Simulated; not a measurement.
# ReOs: a trial structure relaxed

Aim: relax a trial structure of ReOs and see where it ends.

Computed with an electronic-structure code (DFT PBE, scalar-relativistic, plane waves, PAW, unless a step's input says otherwise).

## 1. The structure to begin with

It takes space group F-43m (No. 216, cubic). The conventional cell has a = 5.228 Å, b = 5.228 Å, c = 5.228 Å, α = 90.00°, β = 90.00°, γ = 90.00°. Re (site symmetry -43m) has 4 Os at 2.26 Å in its first shell of neighbours. Around Os (site symmetry -43m) lie 4 Re at 2.26 Å.

As a file:

```cif
data_structure
_symmetry_space_group_name_H-M 'F-43m'
_symmetry_Int_Tables_number 216
_cell_length_a 5.2284
_cell_length_b 5.2284
_cell_length_c 5.2284
_cell_angle_alpha 90.000
_cell_angle_beta 90.000
_cell_angle_gamma 90.000
_cell_volume 142.92
loop_
_atom_site_label
_atom_site_type_symbol
_atom_site_symmetry_multiplicity
_atom_site_Wyckoff_symbol
_atom_site_fract_x
_atom_site_fract_y
_atom_site_fract_z
_atom_site_occupancy
Re1 Re 4 a 0.00000 0.00000 0.00000 1
Os1 Os 4 d 0.25000 0.25000 0.75000 1
```

Recipe of the guess: species swapped into a database cell of CdTe (F-43m, No. 216), with Re on the Cd sites and Os on the Te sites. The dimensions are guesses.

## 2. A first look at the guess

File input.yaml:

```yaml
crystal:
  lattice:
    - [0.0, 2.61418793, 2.61418793]
    - [2.61418793, 0.0, 2.61418793]
    - [2.61418793, 2.61418793, 0.0]
  atoms:
    - { symbol: Re, position: [0.0, 0.0, 0.0] }
    - { symbol: Os, position: [0.25, 0.25, 0.25] }
basis:
  ecutwfc: 420
kpoints:
  mp_grid: { grid: [6, 6, 6] }
hamiltonian:
  xc: pbe
scf:
  occupations: { method: gaussian, width: 0.1 }
  lower_state_search: "off"
output:
  forces: true
  stress: true
  eigenvalues: true
```

Launch:

```
$ dft run input.yaml --threads 1 --pin off --max-ram 2560MiB --backend cpu --events-out ev --progress --plain --runs-dir out
```

The log of the run (excerpt; [...] marks lines left out):

```text
Warning: RAYON_NUM_THREADS=1 ignored (pool sized by the plan → 1); use --threads N
[...]
Pseudopotentials: kind: paw
Pseudopotential: Re, paw, valence charge 15, recommended cutoff 420 eV (normal), Re.paw
Pseudopotential: Os, paw, valence charge 16, recommended cutoff 420 eV (normal), Os.paw
Functional definition: PBE
[...]
Crystal: 2 atoms, lattice volume = 35.731 Å³
Basis set: ecut = 420 eV, 725 PW (Γ), exchange–correlation on 50×50×50 points (8 copies of the dense FFT grid, shifted against one another)
Bands: 20, of which v1, the nominal top of the filled ones, is band 16 counted from 1 (15 counted from 0)
Symmetry: 24 space group operations
Space group: F-43m (ITA 216), of the structure as read, at distance tolerance 3.3e-5 Å
k-points: 16 of 216 (time reversal used)
[...]
SCF iter   1: F=—  HF=-22248.586339 eV  |F-HF|=—  |Δ(HF+E_count)|=         —  Δρ=1.39e-2  dr2=1.08e-1  ethr=1.77e-3  ⟨swp⟩=5.0  Hψ=1394  notcnv=0
[...]
SCF iter   7: F=-22248.566067 eV  HF=-22248.566067 eV  |F-HF|=2.76e-9  |Δ(HF+E_count)|=   7.06e-8  Δρ=3.98e-6  dr2=4.28e-9  ethr=3.23e-10  ⟨swp⟩=5.6  Hψ=1122  notcnv=0
[...]
SCF converged after 7 iterations
Free energy (F): -22248.566067 eV
[...]
E sigma→0 (E₀):  -22248.560922 eV
Entropy (-TS):   -0.010290 eV (-5.145 meV/atom)
Fermi energy:    19.250058 eV
[...]
--- Forces (eV/Å), atoms counted from 1 ---
  atom   1  Re    -0.00000000     0.00000000    -0.00000000
  atom   2  Os     0.00000000    -0.00000000    -0.00000000
[...]
--- Stress (GPa, compression-positive) ---
       62.680748       0.000000       0.000000
        0.000000      62.680748      -0.000000
        0.000000      -0.000000      62.680748
  P = ⅓ Tr σ = 62.6807 GPa (626.807 kbar)
--- Band table (eV; the first three rows and the last of 16) ---
  k-point 0: bands = ["-66.6907", "-60.4070", "-26.4737", "-26.4737", "-26.4737", "-22.3880", "-22.3880", "-22.3880", "10.8041", "14.3291", "14.3291", "15.6221", "15.6221", "15.6221", "19.2633", "19.2633", "19.2633", "23.6477", "23.6477", "30.7840"]
[...]
```

Wall time 1.3 s (1 thread of AMD EPYC 7R13 (Zen 3), shared host); peak memory 0.32 GiB.

From the probe: pressure 62.7 GPa, largest force 0.00 eV/Å, gap on this mesh none (metal). A guess like this is first relaxed loosely on the coarse mesh.

## 3. A loose first relaxation

input.yaml, as its differences from that of step 2:

```diff
@@ -21 +21,6 @@
   eigenvalues: true
+relax:
+  adjacent_minimum: "off"
+  f_tol: 0.04
+  max_steps: 70
+  cell: { stress_tol: 0.4 }
```

Launch:

```
$ dft run input.yaml --threads 1 --pin off --max-ram 2560MiB --backend cpu --events-out ev --progress --plain --runs-dir out
```

The log of the run:

```text
Warning: RAYON_NUM_THREADS=1 ignored (pool sized by the plan → 1); use --threads N
Engine: dft, x86_64-unknown-linux-gnu
[... 4 set-up lines as earlier in the session ...]
  parameter kappa = 0.804
  parameter beta = 0.06672455060314922
  exchange = pbe_x(kappa = kappa, mu = beta*pi^2/3)
  correlation = pbe_c(beta = beta)
Crystal: 2 atoms, lattice volume = 35.731 Å³
Basis set: ecut = 420 eV, 725 PW (Γ), exchange–correlation on 50×50×50 points (8 copies of the dense FFT grid, shifted against one another)
Bands: 20, of which v1, the nominal top of the filled ones, is band 16 counted from 1 (15 counted from 0)
[... 2 set-up lines as earlier in the session ...]
k-points: 16 of 216 (time reversal used)
Non-local potential: Re, projectors of the file, l = 0: 3, l = 1: 2, l = 2: 2, l = 3: 1
Non-local potential: Os, projectors of the file, l = 0: 3, l = 1: 2, l = 2: 2, l = 3: 1
PAW form: soft (Blöchl's): semilocal exchange-correlation on the pseudo side does not see the compensation charge
PAW one-centre angular grid: Re, 590 points (default); XC on 64 Gauss nodes
PAW one-centre angular grid: Os, 590 points (default); XC on 64 Gauss nodes
Initial density: superposition of atomic densities (neutral atoms: chi_scale 0, normalization atom), corrected by the library's trained network
Initial wavefunctions: pseudopotential atomic-orbital guess
Functional: x = pbe(κ = 0.804, μ = 0.2195149727645171), c = pbe(β = 0.06672455060314922)
SCF iter   1: F=—  HF=-22248.586339 eV  |F-HF|=—  |Δ(HF+E_count)|=         —  Δρ=1.39e-2  dr2=1.08e-1  ethr=1.77e-3  ⟨swp⟩=5.0  Hψ=1394  notcnv=0
preconditioner: auto → Kerker (q_TF=auto, 2.664 Å⁻¹)  [metal: Δε(μ)=0.045 eV  Ē_g=7.026 eV  σ=0.100 eV  W_gap=0.25  n_scr=14 (ndim 8)  ℏωp=24.1 eV  f_vac=0.000  D(μ)=2.16/eV (n_scr^D=14)]
SCF iter   2: F=—  HF=-22248.572780 eV  |F-HF|=—  |Δ(HF+E_count)|=   1.36e-2  Δρ=7.83e-3  dr2=3.44e-2  ethr=3.49e-4  ⟨swp⟩=1.0  Hψ=448  notcnv=0
SCF iter   3: F=—  HF=-22248.566097 eV  |F-HF|=—  |Δ(HF+E_count)|=   6.68e-3  Δρ=1.11e-3  dr2=5.22e-4  ethr=1.11e-4  ⟨swp⟩=2.0  Hψ=437  notcnv=0
SCF iter   4: F=—  HF=-22248.566060 eV  |F-HF|=—  |Δ(HF+E_count)|=   3.66e-5  Δρ=2.81e-4  dr2=4.59e-5  ethr=1.68e-6  ⟨swp⟩=2.4  Hψ=449  notcnv=0
SCF iter   5: F=—  HF=-22248.566066 eV  |F-HF|=—  |Δ(HF+E_count)|=   5.55e-6  Δρ=9.27e-5  dr2=3.30e-6  ethr=1.48e-7  ⟨swp⟩=1.6  Hψ=362  notcnv=0
SCF iter   6: F=—  HF=-22248.566067 eV  |F-HF|=—  |Δ(HF+E_count)|=   1.16e-6  Δρ=2.12e-5  dr2=1.63e-7  ethr=1.06e-8  ⟨swp⟩=2.2  Hψ=419  notcnv=0
SCF iter   7: F=-22248.566067 eV  HF=-22248.566067 eV  |F-HF|=2.76e-9  |Δ(HF+E_count)|=   7.07e-8  Δρ=3.98e-6  dr2=4.27e-9  ethr=3.23e-10  ⟨swp⟩=5.6  Hψ=1122  notcnv=0
SCF 1 converged in 7 iterations: F = -22248.566067 eV  dr2 = 4.27e-9
relax step   1: F+E_penalty+E_count = -22248.56606704 eV  Δ(F+E_penalty+E_count) = +0.000e0 eV  max|allowed force component| = 3.238e-16 eV/Å  Δτ_max = 0.0000 Å  P = +62.681 GPa  Ω = 35.731 Å³  (7 SCF iters, dr2 threshold 1.00e-7 eV, accepted)
Crystal: 2 atoms, lattice volume = 41.215 Å³
Basis set: ecut = 420 eV, 821 PW (Γ), exchange–correlation on 50×50×50 points (8 copies of the dense FFT grid, shifted against one another)
Initial density: handed on by an earlier stage of this run
Initial wavefunctions: those handed on with the density
iter 1 solved again at ethr=3.65e-4 eV; its pass at ethr=3.10e-3 eV (dr2=1.13e-1 eV) is discarded
SCF iter   1: F=—  HF=-22249.811615 eV  |F-HF|=—  |Δ(HF+E_count)|=         —  Δρ=1.29e-2  dr2=1.12e-1  ethr=3.65e-4  ⟨swp⟩=1.0  Hψ=1682  notcnv=0
preconditioner: auto → none  [insulator: Δε(μ)=0.137 eV  Ē_g=6.070 eV  σ=0.100 eV  W_gap=0.67  n_scr=14 (ndim 8)  ℏωp=22.4 eV  f_vac=0.000  D(μ)=1.29/eV (n_scr^D=14)  ε∞_Penn≈14.6]
SCF iter   2: F=—  HF=-22249.784843 eV  |F-HF|=—  |Δ(HF+E_count)|=   2.68e-2  Δρ=5.01e-3  dr2=1.19e-2  ethr=3.62e-4  ⟨swp⟩=2.0  Hψ=505  notcnv=0
SCF iter   3: F=—  HF=-22249.783438 eV  |F-HF|=—  |Δ(HF+E_count)|=   1.41e-3  Δρ=1.19e-3  dr2=4.36e-4  ethr=3.85e-5  ⟨swp⟩=2.0  Hψ=404  notcnv=0
SCF iter   4: F=—  HF=-22249.783485 eV  |F-HF|=—  |Δ(HF+E_count)|=   4.71e-5  Δρ=1.84e-4  dr2=5.04e-6  ethr=1.41e-6  ⟨swp⟩=1.9  Hψ=402  notcnv=0
SCF iter   5: F=—  HF=-22249.783483 eV  |F-HF|=—  |Δ(HF+E_count)|=   2.03e-6  Δρ=9.95e-6  dr2=1.74e-8  ethr=1.62e-8  ⟨swp⟩=2.0  Hψ=435  notcnv=0
SCF iter   6: F=-22249.783483 eV  HF=-22249.783483 eV  |F-HF|=4.37e-11  |Δ(HF+E_count)|=   1.59e-8  Δρ=1.50e-6  dr2=6.37e-10  ethr=5.63e-11  ⟨swp⟩=1.6  Hψ=984  notcnv=0
the search or the solves at the SCF's close seem to have found levels that the self-consistency loop had missed (the run counts 1). By its estimate they hold under 1e-12 electrons; where the run keeps them, the occupations were computed again with them
SCF 2 converged in 6 iterations: F = -22249.783483 eV  dr2 = 6.37e-10
relax step   2: F+E_penalty+E_count = -22249.78348285 eV  Δ(F+E_penalty+E_count) = -1.217e0 eV  max|allowed force component| = 2.591e-16 eV/Å  Δτ_max = 0.0000 Å  P = +14.090 GPa  Ω = 41.215 Å³  energy of the carried Pulay correction = -3.251e-3 eV  (6 SCF iters, dr2 threshold 2.00e-7 eV, accepted)
Crystal: 2 atoms, lattice volume = 43.132 Å³
Basis set: ecut = 420 eV, 869 PW (Γ), exchange–correlation on 50×50×50 points (8 copies of the dense FFT grid, shifted against one another)
iter 1 solved again at ethr=2.73e-5 eV; its pass at ethr=3.10e-3 eV (dr2=8.47e-3 eV) is discarded
SCF iter   1: F=—  HF=-22249.886787 eV  |F-HF|=—  |Δ(HF+E_count)|=         —  Δρ=3.60e-3  dr2=8.38e-3  ethr=2.73e-5  ⟨swp⟩=1.0  Hψ=1625  notcnv=0
preconditioner: auto → none  [insulator: Δε(μ)=0.121 eV  Ē_g=5.763 eV  σ=0.100 eV  W_gap=0.61  n_scr=14 (ndim 8)  ℏωp=21.9 eV  f_vac=0.000  D(μ)=1.41/eV (n_scr^D=14)  ε∞_Penn≈15.4]
SCF iter   2: F=—  HF=-22249.885021 eV  |F-HF|=—  |Δ(HF+E_count)|=   1.77e-3  Δρ=1.53e-3  dr2=1.04e-3  ethr=2.70e-5  ⟨swp⟩=2.2  Hψ=429  notcnv=0
SCF iter   3: F=—  HF=-22249.884909 eV  |F-HF|=—  |Δ(HF+E_count)|=   1.12e-4  Δρ=3.25e-4  dr2=3.10e-5  ethr=3.35e-6  ⟨swp⟩=1.6  Hψ=385  notcnv=0
SCF iter   4: F=—  HF=-22249.884906 eV  |F-HF|=—  |Δ(HF+E_count)|=   3.24e-6  Δρ=5.29e-5  dr2=4.40e-7  ethr=9.99e-8  ⟨swp⟩=2.1  Hψ=416  notcnv=0
iter 5 did not close the SCF: its close was put off for the readings that it lacked (scf_convergence_deferred on its scf_iter line)
SCF iter   5: F=-22249.884906 eV  HF=-22249.884906 eV  |F-HF|=5.89e-10  |Δ(HF+E_count)|=   2.77e-7  Δρ=3.00e-6  dr2=2.91e-9  ethr=1.42e-9  ⟨swp⟩=2.0  Hψ=437  notcnv=0
SCF iter   6: F=-22249.884906 eV  HF=-22249.884906 eV  |F-HF|=2.55e-11  |Δ(HF+E_count)|=  7.42e-10  Δρ=4.90e-7  dr2=5.20e-11  ethr=9.40e-12  ⟨swp⟩=1.0  Hψ=972  notcnv=0
SCF 3 converged in 6 iterations: F = -22249.884906 eV  dr2 = 5.20e-11
relax step   3: F+E_penalty+E_count = -22249.88490596 eV  Δ(F+E_penalty+E_count) = -1.014e-1 eV  max|allowed force component| = 4.117e-16 eV/Å  Δτ_max = 0.0000 Å  P = +3.441 GPa  Ω = 43.132 Å³  energy of the carried Pulay correction = -4.282e-3 eV  (6 SCF iters, dr2 threshold 2.00e-7 eV, accepted)
Crystal: 2 atoms, lattice volume = 43.886 Å³
iter 1 solved again at ethr=3.75e-6 eV; its pass at ethr=3.10e-3 eV (dr2=1.16e-3 eV) is discarded
SCF iter   1: F=—  HF=-22249.892423 eV  |F-HF|=—  |Δ(HF+E_count)|=         —  Δρ=1.32e-3  dr2=1.11e-3  ethr=3.75e-6  ⟨swp⟩=1.0  Hψ=1670  notcnv=0
preconditioner: auto → none  [insulator: Δε(μ)=0.118 eV  Ē_g=5.650 eV  σ=0.100 eV  W_gap=0.60  n_scr=14 (ndim 8)  ℏωp=21.7 eV  f_vac=0.000  D(μ)=1.44/eV (n_scr^D=14)  ε∞_Penn≈15.8]
SCF iter   2: F=—  HF=-22249.892202 eV  |F-HF|=—  |Δ(HF+E_count)|=   2.21e-4  Δρ=5.77e-4  dr2=1.45e-4  ethr=3.57e-6  ⟨swp⟩=2.2  Hψ=420  notcnv=0
SCF iter   3: F=—  HF=-22249.892175 eV  |F-HF|=—  |Δ(HF+E_count)|=   2.77e-5  Δρ=1.16e-4  dr2=3.93e-6  ethr=4.67e-7  ⟨swp⟩=1.5  Hψ=376  notcnv=0
iter 4 did not close the SCF: its close was put off for the readings that it lacked (scf_convergence_deferred on its scf_iter line)
SCF iter   4: F=-22249.892175 eV  HF=-22249.892175 eV  |F-HF|=2.40e-8  |Δ(HF+E_count)|=   4.85e-7  Δρ=1.92e-5  dr2=5.91e-8  ethr=1.27e-8  ⟨swp⟩=2.2  Hψ=426  notcnv=0
iter 5 did not close the SCF: its close was put off for the readings that it lacked (scf_convergence_deferred on its scf_iter line)
SCF iter   5: F=-22249.892175 eV  HF=-22249.892175 eV  |F-HF|=2.51e-10  |Δ(HF+E_count)|=   3.55e-8  Δρ=1.22e-6  dr2=6.19e-10  ethr=1.91e-10  ⟨swp⟩=2.0  Hψ=437  notcnv=0
SCF iter   6: F=-22249.892175 eV  HF=-22249.892175 eV  |F-HF|=0.00e0  |Δ(HF+E_count)|=  5.46e-11  Δρ=1.94e-7  dr2=7.35e-12  ethr=2.00e-12  ⟨swp⟩=1.0  Hψ=932  notcnv=0
SCF 4 converged in 6 iterations: F = -22249.892175 eV  dr2 = 7.35e-12
relax step   4: F+E_penalty+E_count = -22249.89217524 eV  Δ(F+E_penalty+E_count) = -7.269e-3 eV  max|allowed force component| = 2.891e-16 eV/Å  Δτ_max = 0.0000 Å  P = -0.133 GPa  Ω = 43.886 Å³  energy of the carried Pulay correction = -4.674e-3 eV  (6 SCF iters, dr2 threshold 2.00e-7 eV, accepted)
Basis set: ecut = 420 eV, 869 PW (Γ), exchange–correlation on 54×54×54 points (8 copies of the dense FFT grid, shifted against one another)
Initial wavefunctions: pseudopotential atomic-orbital guess (no wavefunctions were taken with the density)
iter 1 solved again at ethr=2.36e-7 eV; its pass at ethr=3.10e-3 eV (dr2=7.31e-5 eV) is discarded
SCF iter   1: F=—  HF=-22249.897214 eV  |F-HF|=—  |Δ(HF+E_count)|=         —  Δρ=9.40e-4  dr2=1.71e-5  ethr=2.36e-7  ⟨swp⟩=3.0  Hψ=2133  notcnv=0
preconditioner: auto → none  [insulator: Δε(μ)=0.115 eV  Ē_g=5.648 eV  σ=0.100 eV  W_gap=0.58  n_scr=14 (ndim 8)  ℏωp=21.7 eV  f_vac=0.000  D(μ)=1.46/eV (n_scr^D=14)  ε∞_Penn≈15.8]
SCF iter   2: F=—  HF=-22249.898448 eV  |F-HF|=—  |Δ(HF+E_count)|=   1.23e-3  Δρ=4.67e-4  dr2=3.85e-6  ethr=5.52e-8  ⟨swp⟩=2.1  Hψ=442  notcnv=0
SCF iter   3: F=—  HF=-22249.898856 eV  |F-HF|=—  |Δ(HF+E_count)|=   4.08e-4  Δρ=4.20e-5  dr2=1.25e-7  ethr=1.24e-8  ⟨swp⟩=2.0  Hψ=553  notcnv=0
SCF iter   4: F=—  HF=-22249.898861 eV  |F-HF|=—  |Δ(HF+E_count)|=   4.60e-6  Δρ=3.62e-6  dr2=2.01e-9  ethr=4.03e-10  ⟨swp⟩=2.1  Hψ=449  notcnv=0
iter 5 did not close the SCF: its close was put off for the readings that it lacked (scf_convergence_deferred on its scf_iter line)
SCF iter   5: F=-22249.898861 eV  HF=-22249.898861 eV  |F-HF|=1.64e-10  |Δ(HF+E_count)|=   1.75e-9  Δρ=8.32e-7  dr2=8.58e-11  ethr=6.48e-12  ⟨swp⟩=2.2  Hψ=497  notcnv=0
SCF iter   6: F=-22249.898861 eV  HF=-22249.898861 eV  |F-HF|=7.28e-12  |Δ(HF+E_count)|=  1.86e-10  Δρ=5.68e-8  dr2=1.16e-12  ethr=1.00e-12  ⟨swp⟩=2.1  Hψ=1000  notcnv=0
SCF 5 converged in 6 iterations: F = -22249.898861 eV  dr2 = 1.16e-12
relax step   5: F+E_penalty+E_count = -22249.89886097 eV  Δ(F+E_penalty+E_count) = -6.686e-3 eV  max|allowed force component| = 2.799e-16 eV/Å  Δτ_max = 0.0000 Å  P = +0.079 GPa  Ω = 43.886 Å³  stress off target by 7.94e-2 GPa  SCF on the basis re-selected at this cell (its energy is not comparable with the rows above)  (6 SCF iters)
basis re-selected at this cell: Δ(F+E_penalty+E_count) = -6.686e-3 eV, ΔP = +0.212 GPa vs the last step (what re-selecting the basis moved, of the pressure what is left beyond the Pulay correction that the steps carried, after the strain that the cell walked since its last selection, with what the two solves' SCF thresholds leave and, on support functions, any second-order correction that the steps lacked; it is no measure of the basis error at this ecutwfc). The dense FFT grid was sized anew with the basis: this SCF ran on 27×27×27 points, the steps before it on 25×25×25, so part of this shift can come from that change (see relax.cell in the input reference). This SCF's stress stands 7.94e-2 GPa from its target on what of the cell is left free (relax.cell.stress_tol is 4.00e-1 GPa) and its largest allowed force component is 2.80e-16 eV/Å (relax.f_tol is 4.00e-2 eV/Å): within both
SCF converged after 6 iterations
Free energy (F): -22249.898861 eV
Harris-Foulkes:  -22249.898861 eV  (|F-HF|=7.28e-12)
Internal energy: -22249.891548 eV  (E = F + TS)
E sigma→0 (E₀):  -22249.895204 eV
Entropy (-TS):   -0.007313 eV (-3.657 meV/atom)
Fermi energy:    14.756303 eV
--- Per-component energies (eV) ---
  E_band       = -441.837638
  E_kinetic    = 1097.620723
  E_local      = -2806.409454  (includes V_loc(G=0)·N_el)
  E_nonlocal   = 51.911649
  E_hartree    = 1075.901092
  E_xc         = -666.133315
  E_vxc        = -581.991641  (∫ρ·V_xc dr)
  E_paw        = -17672.084814  (= ΣΔE_a)
  E_vpaw       = -354.770983  (= ΣTr[D̂ρ^β])
  E_aug_tail   = -0.000153  (compensation charges beyond the density's cutoff)
  E_ewald      = -3330.697277
  E_smearing   = -0.007313  (= −TS)
  E_closure    = 0.000000  (closes the sum)
  Σ components = -22249.898861   (vs F -22249.898861, Δ=0.00e0)
--- Forces (eV/Å), atoms counted from 1 ---
  atom   1  Re    -0.00000000    -0.00000000     0.00000000
  atom   2  Os     0.00000000     0.00000000     0.00000000
  max |Σ_I F_I| component: 1.06e-16 eV/Å
--- Stress (GPa, compression-positive) ---
        0.079374       0.000000       0.000000
        0.000000       0.079374       0.000000
        0.000000       0.000000       0.079374
  P = ⅓ Tr σ = 0.0794 GPa (0.794 kbar)
--- Band table (eV; the first three rows and the last of 16) ---
  k-point 0: bands = ["-71.1000", "-65.0690", "-30.6393", "-30.6393", "-30.6393", "-26.9558", "-26.9558", "-26.9558", "7.4216", "11.0131", "11.0131", "11.6955", "11.6955", "11.6955", "14.6956", "14.6956", "14.6956", "17.9594", "17.9594", "25.4921"]
  k-point 1: bands = ["-71.0995", "-65.0700", "-30.6452", "-30.6452", "-30.6381", "-26.9595", "-26.9485", "-26.9485", "7.9169", "10.8428", "10.8428", "11.6261", "12.0285", "12.0285", "14.1273", "14.6691", "14.6691", "17.8901", "17.8901", "24.1746"]
  k-point 2: bands = ["-71.0983", "-65.0719", "-30.6567", "-30.6567", "-30.6358", "-26.9664", "-26.9337", "-26.9337", "9.1184", "10.9196", "10.9196", "11.4584", "11.9918", "11.9918", "13.3475", "15.0926", "15.0926", "17.5798", "17.5798", "20.1721"]
  k-point 15: bands = ["-71.0970", "-65.0741", "-30.6932", "-30.6905", "-30.5879", "-27.0212", "-26.8962", "-26.8920", "10.2330", "10.2344", "11.4070", "11.5326", "12.5666", "12.9346", "13.2574", "13.9642", "17.7205", "17.7933", "18.2132", "18.3269"]
--- Relaxed structure (4 steps of the walk, 4 accepted, 1 SCFs on fresh bases) ---
  F+E_penalty+E_count = -22249.89886097 eV   max|allowed force component| = 2.799e-16 eV/Å   (the final SCF, on the basis selected at the relaxed cell)
  cell:  # Å, volume = 43.8858 Å³
    - [-5.0875451069835165e-33, 2.7996128662978284, 2.7996128662978284]
    - [2.7996128662978284, -3.484627662756306e-33, 2.7996128662978284]
    - [2.7996128662978284, 2.7996128662978284, -2.8767657996745763e-33]
  atoms:
    - { symbol: Re, position: [5.111009363885498e-34, -7.658839857594186e-34, -3.514778211200538e-34] }
    - { symbol: Os, position: [0.25, 0.25, 0.25] }
```

It took 6.6 s on 1 thread of AMD EPYC 7R13 (Zen 3), shared host; peak memory 0.35 GiB.

The steps of the relaxation:

| step | E - E(step 1) (eV/cell) | largest force component (eV/Å) | pressure (GPa) | volume (Å³) |
| --- | --- | --- | --- | --- |
| 1 | 0.0000 | 0.0000 | 62.68 | 35.73 |
| 2 | -1.2174 | 0.0000 | 14.09 | 41.22 |
| 3 | -1.3188 | 0.0000 | 3.44 | 43.13 |
| 4 | -1.3261 | 0.0000 | -0.13 | 43.89 |
| 5 | -1.3328 | 0.0000 | 0.08 | 43.89 |

Step 1 is the start. Step 5 repeats the geometry before it on a plane-wave basis chosen anew for that cell, so its energy need not be comparable with the rows above.

Lengths and angles in the start's conventional setting:

|  | before | after | change |
| --- | --- | --- | --- |
| a (Å) | 5.228 | 5.599 | +7.1 % |
| b (Å) | 5.228 | 5.599 | +7.1 % |
| c (Å) | 5.228 | 5.599 | +7.1 % |
| volume (Å³/atom) | 17.87 | 21.94 | +22.8 % |
| shortest distance (Å) | 2.264 | 2.425 | +7.1 % |
| space group (0.01 Å) | F-43m | F-43m | same |

The run keeps the 24 symmetry operations of the start, so it could not have lowered the symmetry.

## 4. Spin check on a coarse mesh

File input.yaml:

```yaml
crystal:
  lattice:
    - [0.0, 2.7996128663, 2.7996128663]
    - [2.7996128663, 0.0, 2.7996128663]
    - [2.7996128663, 2.7996128663, 0.0]
  atoms:
    - { symbol: Re, position: [0.0, 0.0, 0.0], spin: 1.0 }
    - { symbol: Os, position: [0.75, 0.75, 0.75], spin: 1.0 }
basis:
  ecutwfc: 420
kpoints:
  mp_grid: { grid: [6, 6, 6] }
hamiltonian:
  xc: pbe
scf:
  occupations: { method: gaussian, width: 0.1 }
  lower_state_search: "off"
output:
  forces: true
  stress: true
  eigenvalues: true
  populations: true
magnetization:
  spin_polarized: true
```

Launch:

```
$ dft run input.yaml --threads 1 --pin off --max-ram 2560MiB --backend cpu --events-out ev --progress --plain --runs-dir out
```

The log of the run (excerpt; [...] marks lines left out):

```text
[...]
SCF converged after 16 iterations
Magnetization: -0.0000 μB (15.5000 up, 15.5000 down)
Absolute magnetization: 0.0000 μB (∫|ρ↑−ρ↓|, with the PAW one-centre terms)
Spin contamination: 0.0000 ħ² per cell (⟨S²⟩ above its minimum at these occupations)
Per-site moments (μB) at R_I (Å): [(6.052219809299656e-8, 1.0001210434782464), (-1.3145486207603143e-7, 1.0001210434782464)]
Free energy (F): -22249.898861 eV
[...]
E sigma→0 (E₀):  -22249.895204 eV
Entropy (-TS):   -0.007313 eV (-3.657 meV/atom)
Fermi energy:    14.756303 eV
[...]
--- Forces (eV/Å), atoms counted from 1 ---
  atom   1  Re     0.00000000    -0.00000000    -0.00000000
  atom   2  Os    -0.00000000     0.00000000     0.00000000
[...]
--- Stress (GPa, compression-positive) ---
        0.079371      -0.000000       0.000000
        0.000000       0.079371      -0.000000
        0.000000      -0.000000       0.079371
  P = ⅓ Tr σ = 0.0794 GPa (0.794 kbar)
--- Band table (eV; the first three rows and the last of 32) ---
  k-point 0 ↑: bands = ["-71.1000", "-65.0690", "-30.6393", "-30.6393", "-30.6393", "-26.9558", "-26.9558", "-26.9558", "7.4216", "11.0131", "11.0131", "11.6955", "11.6955", "11.6955", "14.6956", "14.6956", "14.6956", "17.9594", "17.9594", "25.4921", "25.9968"]
[...]
--- Löwdin populations: 2 sites ---
  site symbol       q [e]    m [muB]
     0     Re     14.8974     0.0000
     1     Os     15.8640    -0.0000
  spilling = 0.007695 (of n_electrons = 31.000000)
```

It took 4.8 s on 1 thread of AMD EPYC 7R13 (Zen 3), shared host; peak memory 0.35 GiB.

By site:

| atom | Löwdin electrons |
| --- | --- |
| Re1 | 14.90 |
| Os2 | 15.86 |

The Löwdin counts miss 0.24 of the 31 electrons, which the atomic orbitals do not span, so they are no charges.

The same cell is solved with trial moments on Os and Re. The largest site moment that stays is 0.00 μB and the cell's total 0.00 μB. The workflow keeps spin only above 0.25 μB on a site, so the next run goes without spin.

[end of part 1 of 2]
